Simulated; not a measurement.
# GaNi: a scan of the volume

The task, for GaNi: follow energy and moments against volume.

Program: an electronic-structure code. Level of theory: DFT PBE, scalar-relativistic, plane waves, PAW. These are calculated values, not measurements.

### Step 1. Starting point

Symmetry: Pm-3m, No. 221, cubic system. Conventional cell: a = 2.886 Å, b = 2.886 Å, c = 2.886 Å, α = 90.00°, β = 90.00°, γ = 90.00°. Around Ga (site symmetry m-3m) lie 8 Ni at 2.50 Å. Ni (site symmetry m-3m) has 8 Ga at 2.50 Å as nearest neighbours.

As a file:

```
CELL_PARAMETERS angstrom
2.88600 0.00000 0.00000
0.00000 2.88600 0.00000
0.00000 0.00000 2.88600
ATOMIC_POSITIONS crystal
Ga 0.00000 0.00000 0.00000
Ni 0.50000 0.50000 0.50000
```

The structure comes from the Crystallography Open Database; it is used as listed.

### Step 2. The base run, which the others are set against

Contents of input.yaml:

```yaml
crystal:
  lattice:
    - [2.886, 0.0, 0.0]
    - [0.0, 2.886, 0.0]
    - [0.0, 0.0, 2.886]
  atoms:
    - { symbol: Ga, position: [0.0, 0.0, 0.0] }
    - { symbol: Ni, position: [0.5, 0.5, 0.5] }
basis:
  ecutwfc: 420
kpoints:
  mp_grid: { grid: [14, 14, 14] }
hamiltonian:
  xc: pbe
scf:
  occupations: { method: gaussian, width: 0.1 }
output:
  forces: true
  stress: true
  eigenvalues: true
  populations: true
```

Its results, from an earlier run: -4811.7169 eV/atom at zero smearing, pressure 5.49 GPa, largest force 0.000 eV/Å, no gap on the mesh, in 6 SCF cycles and 4.3 s.

### Step 3. V/V0 = 1.06, start: large parallel starting moments

Contents of input.yaml:

```yaml
crystal:
  lattice:
    - [2.9426026055, 0.0, 0.0]
    - [0.0, 2.9426026055, 0.0]
    - [0.0, 0.0, 2.9426026055]
  atoms:
    - { symbol: Ga, position: [0.0, 0.0, 0.0] }
    - { symbol: Ni, position: [0.5, 0.5, 0.5], spin: 3.5 }
basis:
  ecutwfc: 420
kpoints:
  mp_grid: { grid: [14, 14, 14] }
hamiltonian:
  xc: pbe
scf:
  occupations: { method: gaussian, width: 0.1 }
  lower_state_search: "off"
output:
  forces: true
  stress: true
  eigenvalues: true
  populations: true
  write_density: true
  write_potential: true
  elf: true
  volumetric_format: npy
magnetization:
  spin_polarized: true
```

On the command line:

```sh
$ dft run input.yaml --threads 1 --pin off --max-ram 2560MiB --backend cpu --events-out ev --progress --plain --runs-dir out
```

### Step 4. V/V0 = 1.12, start: large parallel starting moments

input.yaml: that of step 3 with these lines changed.

```diff
@@ -2,5 +2,5 @@
   lattice:
-    - [2.9426026055, 0.0, 0.0]
-    - [0.0, 2.9426026055, 0.0]
-    - [0.0, 0.0, 2.9426026055]
+    - [2.9971075956, 0.0, 0.0]
+    - [0.0, 2.9971075956, 0.0]
+    - [0.0, 0.0, 2.9971075956]
   atoms:
@@ -22,6 +22,2 @@
   populations: true
-  write_density: true
-  write_potential: true
-  elf: true
-  volumetric_format: npy
 magnetization:
```

### Step 5. V/V0 = 1.2, start: large parallel starting moments

input.yaml: that of step 4 with these lines changed.

```diff
@@ -2,5 +2,5 @@
   lattice:
-    - [2.9971075956, 0.0, 0.0]
-    - [0.0, 2.9971075956, 0.0]
-    - [0.0, 0.0, 2.9971075956]
+    - [3.0668326307, 0.0, 0.0]
+    - [0.0, 3.0668326307, 0.0]
+    - [0.0, 0.0, 3.0668326307]
   atoms:
```

### Step 6. V/V0 = 1.3, start: large parallel starting moments

input.yaml: that of step 5 with these lines changed.

```diff
@@ -2,5 +2,5 @@
   lattice:
-    - [3.0668326307, 0.0, 0.0]
-    - [0.0, 3.0668326307, 0.0]
-    - [0.0, 0.0, 3.0668326307]
+    - [3.1497598605, 0.0, 0.0]
+    - [0.0, 3.1497598605, 0.0]
+    - [0.0, 0.0, 3.1497598605]
   atoms:
```

(Steps that only read results are left out.)

What results come out of these runs, taken together? Wanted: lowest point, start “large parallel starting moments”.

**Answer**, as computed:

```
                                             quantity        value
lowest point, start “large parallel starting moments”  V/V0 = 1.06
```

For the start “large parallel starting moments” the lowest point lies at V/V0 = 1.06, the smallest volume tried; all points are expanded cells, and the minimum lies below them. From this start no run keeps a moment; that shows where this start leads, and other orders were not tried at these volumes.

Time and hardware: 5 of the runs behind this (PBE single point; inputs of 2 atoms) needed 4.3 to 20 s of wall time each (median 14 s), on one thread of Intel Xeon Platinum 8375C (Ice Lake). The hosts were shared, and the program was a development build.
